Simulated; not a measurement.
# CoAg5 (element-swapped structure): how the settings move a single-point run

Aim: see which settings change the result for CoAg5 (element-swapped structure), by how much, and at what cost.

Method: reference: DFT PBE, plane waves, PAW, scalar-relativistic, no spin polarisation.

## Step 1: Starting point

Symmetry: P6/mmm, No. 191, hexagonal system. Conventional cell: a = 5.319 Å, b = 5.319 Å, c = 4.297 Å, α = 90.00°, β = 90.00°, γ = 120.00°. Around Co (site symmetry 6/mmm) lie 18 Ag at 3.07 to 3.42 Å. Ag (site symmetry -6m2) has 6 Ag at 2.64 Å as nearest neighbours. Around Ag (site symmetry mmm) lie 8 Ag at 2.64 to 2.66 Å.

Structure file:

```cif
data_structure
_symmetry_space_group_name_H-M 'P 1'
_symmetry_Int_Tables_number 1
_cell_length_a 5.3194
_cell_length_b 5.3194
_cell_length_c 4.2972
_cell_angle_alpha 90.000
_cell_angle_beta 90.000
_cell_angle_gamma 60.000
_cell_volume 105.30
loop_
_atom_site_label
_atom_site_type_symbol
_atom_site_fract_x
_atom_site_fract_y
_atom_site_fract_z
_atom_site_occupancy
Co1 Co 0.00000 0.00000 0.00000 1
Ag1 Ag 0.33330 0.33340 0.00000 1
Ag2 Ag 0.66660 0.66670 0.00000 1
Ag3 Ag 0.50000 0.50000 0.50000 1
Ag4 Ag 0.50000 0.00000 0.50000 1
Ag5 Ag 0.00000 0.50000 0.50000 1
```

## Step 2: The reference run

input.yaml

```yaml
crystal:
  lattice:
    - [2.659696, 4.606725, 0.0]
    - [-2.659696, 4.606725, 0.0]
    - [0.0, 0.0, 4.297238]
  atoms:
    - { symbol: Co, position: [0.0, 0.0, 0.0] }
    - { symbol: Ag, position: [0.3333, 0.3334, 0.0] }
    - { symbol: Ag, position: [0.6666, 0.6667, 0.0] }
    - { symbol: Ag, position: [0.5, 0.5, 0.5] }
    - { symbol: Ag, position: [0.5, 0.0, 0.5] }
    - { symbol: Ag, position: [0.0, 0.5, 0.5] }
  symmetry: { tolerance: 0.0003 }
kpoints:
  mp_grid: { grid: [4, 4, 4], shift: [0, 0, 0] }
magnetization:
  spin_polarized: false
scf:
  occupations: { method: fermi_dirac }
hamiltonian:
  pseudopotentials: { kind: paw }
  xc: pbe
basis:
  ecutwfc: 420
output:
  forces: true
  stress: true
  eigenvalues: true
```

The run is started by

```
> dft run input.yaml --threads 1 --pin off --max-ram 2560MiB --backend cpu --events-out ev --progress --plain --runs-dir out
```

Log (excerpt; [...] marks lines left out):

```text
Warning: the atoms were moved onto the symmetric positions of the space group found under crystal.symmetry.tolerance 3.0e-4 (fractional; no operation is sought that the atoms, as they stand in a round, miss by more than twice it, and no atom is moved by as much as it), and the run uses [...]
Warning: RAYON_NUM_THREADS=1 ignored (pool sized by the plan → 1); use --threads N
[...]
Pseudopotentials: kind: paw
Pseudopotential: Co, paw, valence charge 17, recommended cutoff 420 eV (normal), Co.paw
Pseudopotential: Ag, paw, valence charge 19, recommended cutoff 420 eV (normal), Ag.paw
Functional definition: PBE
[...]
Crystal: 6 atoms, lattice volume = 105.304 Å³
Basis set: ecut = 420 eV, 2025 PW (Γ), exchange–correlation on 72×72×60 points (8 copies of the dense FFT grid, shifted against one another)
Bands: 68, of which v1, the nominal top of the filled ones, is band 56 counted from 1 (55 counted from 0)
Symmetry: 24 space group operations
Space group: P6/mmm (ITA 191), of the structure as read, at distance tolerance 1.4e-3 Å
k-points: 12 of 64
[...]
SCF iter   1: F=—  HF=-43074.482856 eV  |F-HF|=—  |Δ(HF+E_count)|=         —  Δρ=1.55e-2  dr2=2.42e-1  ethr=1.77e-3  ⟨swp⟩=5.6  Hψ=2553  notcnv=0  defer=21
[...]
SCF iter   9: F=-43074.475750 eV  HF=-43074.475750 eV  |F-HF|=5.90e-8  |Δ(HF+E_count)|=   1.02e-8  Δρ=8.86e-6  dr2=6.82e-8  ethr=8.93e-11  ⟨swp⟩=2.5  Hψ=2326  notcnv=0
[...]
SCF converged after 9 iterations
Free energy (F): -43074.475750 eV
[...]
E sigma→0 (E₀):  -43074.344854 eV
Entropy (-TS):   -0.261792 eV (-43.632 meV/atom)
Fermi energy:    15.632080 eV
[...]
--- Forces (eV/Å), atoms counted from 1 ---
  atom   1  Co     0.00000000     0.00000000     0.00000000
  atom   2  Ag     0.00000000     0.00000000    -0.00000000
  atom   3  Ag    -0.00000000    -0.00000000     0.00000000
  atom   4  Ag    -0.00000000    -0.00000000     0.00000000
  atom   5  Ag    -0.00000000     0.00000000     0.00000000
  atom   6  Ag     0.00000000    -0.00000000     0.00000000
[...]
--- Stress (GPa, compression-positive) ---
        6.907885       0.000000      -0.000000
        0.000000       6.907885       0.000000
       -0.000000       0.000000      22.280630
  P = ⅓ Tr σ = 12.0321 GPa (120.321 kbar)
--- Band table (eV; the first three rows and the last of 12) ---
[...]
```

It took 6.2 s on 1 thread of Arm Neoverse V1, shared host; peak memory 0.39 GiB.

## Step 3: Variant: mp_grid.grid [3, 3, 3], preconditioner kerker

Edit input.yaml of step 2 so:

```diff
@@ -14,3 +14,3 @@
 kpoints:
-  mp_grid: { grid: [4, 4, 4], shift: [0, 0, 0] }
+  mp_grid: { grid: [3, 3, 3], shift: [0, 0, 0] }
 magnetization:
@@ -19,2 +19,3 @@
   occupations: { method: fermi_dirac }
+  mixing: { preconditioner: kerker }
 hamiltonian:
@@ -28 +29,5 @@
   eigenvalues: true
+  write_density: true
+  write_potential: true
+  elf: true
+  volumetric_format: npy
```

The run is started by

```
> dft run input.yaml --threads 1 --pin off --max-ram 2560MiB --backend cpu --events-out ev --progress --plain --runs-dir out
```

Log (excerpt; [...] marks lines left out):

```text
Warning: the atoms were moved onto the symmetric positions of the space group found under crystal.symmetry.tolerance 3.0e-4 (fractional; no operation is sought that the atoms, as they stand in a round, miss by more than twice it, and no atom is moved by as much as it), and the run uses [...]
Warning: RAYON_NUM_THREADS=1 ignored (pool sized by the plan → 1); use --threads N
[...]
[... 4 set-up lines as earlier in the session ...]
[...]
Crystal: 6 atoms, lattice volume = 105.304 Å³
Basis set: ecut = 420 eV, 2025 PW (Γ), exchange–correlation on 72×72×60 points (8 copies of the dense FFT grid, shifted against one another)
Bands: 68, of which v1, the nominal top of the filled ones, is band 56 counted from 1 (55 counted from 0)
[... 2 set-up lines as earlier in the session ...]
k-points: 6 of 27
[...]
SCF iter   1: F=—  HF=-43074.526586 eV  |F-HF|=—  |Δ(HF+E_count)|=         —  Δρ=3.23e-2  dr2=1.09e0  ethr=1.77e-3  ⟨swp⟩=5.3  Hψ=1279  notcnv=0  defer=8
[...]
SCF iter  12: F=-43074.466658 eV  HF=-43074.466658 eV  |F-HF|=6.03e-8  |Δ(HF+E_count)|=   1.80e-7  Δρ=9.69e-6  dr2=9.03e-8  ethr=8.93e-11  ⟨swp⟩=11.8  Hψ=2879  notcnv=0
[...]
SCF converged after 12 iterations
Free energy (F): -43074.466658 eV
[...]
E sigma→0 (E₀):  -43074.348627 eV
Entropy (-TS):   -0.236062 eV (-39.344 meV/atom)
Fermi energy:    15.818867 eV
[...]
--- Forces (eV/Å), atoms counted from 1 ---
  atom   1  Co     0.00000000    -0.00000000     0.00000000
  atom   2  Ag    -0.00000000     0.00000000    -0.00000000
  atom   3  Ag     0.00000000    -0.00000000     0.00000000
  atom   4  Ag    -0.00000000    -0.00000000     0.00000000
  atom   5  Ag    -0.00000000    -0.00000000     0.00000000
  atom   6  Ag     0.00000000     0.00000000     0.00000000
[...]
--- Stress (GPa, compression-positive) ---
        6.207000       0.000000      -0.000000
       -0.000000       6.207000       0.000000
       -0.000000       0.000000      23.566249
  P = ⅓ Tr σ = 11.9934 GPa (119.934 kbar)
--- Band table (eV; the first three rows and the last of 6) ---
[...]
```

Run time: 4.8 s. Hardware: 1 thread of Arm Neoverse V1, shared host; peak memory 0.35 GiB.

Changing the k-point mesh and mixing moves the energy by +1.5 meV/atom. Sampling errors of the energy have no fixed sign. Of the settings changed, the mesh is the one that moves energies this far.

## Step 4: Variant: ecutrho_ratio 12, accuracy high

Edit input.yaml of step 2 so:

```diff
@@ -24,2 +24,3 @@
   ecutwfc: 420
+  ecutrho_ratio: 12
 output:
@@ -28 +29,2 @@
   eigenvalues: true
+accuracy: high
```

The run is started by

```
> dft run input.yaml --threads 1 --pin off --max-ram 2560MiB --backend cpu --events-out ev --progress --plain --runs-dir out
```

Log (excerpt; [...] marks lines left out):

```text
Warning: the atoms were moved onto the symmetric positions of the space group found under crystal.symmetry.tolerance 3.0e-4 (fractional; no operation is sought that the atoms, as they stand in a round, miss by more than twice it, and no atom is moved by as much as it), and the run uses [...]
Warning: RAYON_NUM_THREADS=1 ignored (pool sized by the plan → 1); use --threads N
[...]
[... 4 set-up lines as earlier in the session ...]
[...]
Crystal: 6 atoms, lattice volume = 105.304 Å³
Basis set: ecut = 420 eV, 2025 PW (Γ), exchange–correlation on 144×144×120 points (8 copies of the dense FFT grid, shifted against one another)
Bands: 68, of which v1, the nominal top of the filled ones, is band 56 counted from 1 (55 counted from 0)
[... 2 set-up lines as earlier in the session ...]
k-points: 12 of 64
[...]
SCF iter   1: F=—  HF=-43074.482980 eV  |F-HF|=—  |Δ(HF+E_count)|=         —  Δρ=1.55e-2  dr2=2.42e-1  ethr=1.77e-3  ⟨swp⟩=5.6  Hψ=2551  notcnv=0  defer=21
[...]
SCF iter  12: F=-43074.475738 eV  HF=-43074.475738 eV  |F-HF|=7.28e-12  |Δ(HF+E_count)|=    0.00e0  Δρ=6.36e-8  dr2=3.79e-12  ethr=1.00e-12  ⟨swp⟩=3.3  Hψ=2226  notcnv=0
[...]
SCF converged after 12 iterations
Free energy (F): -43074.475738 eV
[...]
E sigma→0 (E₀):  -43074.344839 eV
Entropy (-TS):   -0.261799 eV (-43.633 meV/atom)
Fermi energy:    15.632126 eV
[...]
--- Forces (eV/Å), atoms counted from 1 ---
  atom   1  Co     0.00000000     0.00000000     0.00000000
  atom   2  Ag     0.00000000     0.00000000    -0.00000000
  atom   3  Ag    -0.00000000    -0.00000000     0.00000000
  atom   4  Ag     0.00000000    -0.00000000     0.00000000
  atom   5  Ag     0.00000000    -0.00000000     0.00000000
  atom   6  Ag    -0.00000000     0.00000000     0.00000000
[...]
--- Stress (GPa, compression-positive) ---
        6.907813       0.000000      -0.000000
        0.000000       6.907813       0.000000
       -0.000000       0.000000      22.280611
  P = ⅓ Tr σ = 12.0321 GPa (120.321 kbar)
--- Band table (eV; the first three rows and the last of 12) ---
[...]
```

It took 9.2 s on 1 thread of Arm Neoverse V1, shared host; peak memory 0.66 GiB.

Changing the numerical grids and accuracy level leaves the energy as it was (0.0 meV/atom). Cost: 12 SCF cycles against 9, 9.2 s against 6.2 s.

[end of part 1 of 2]
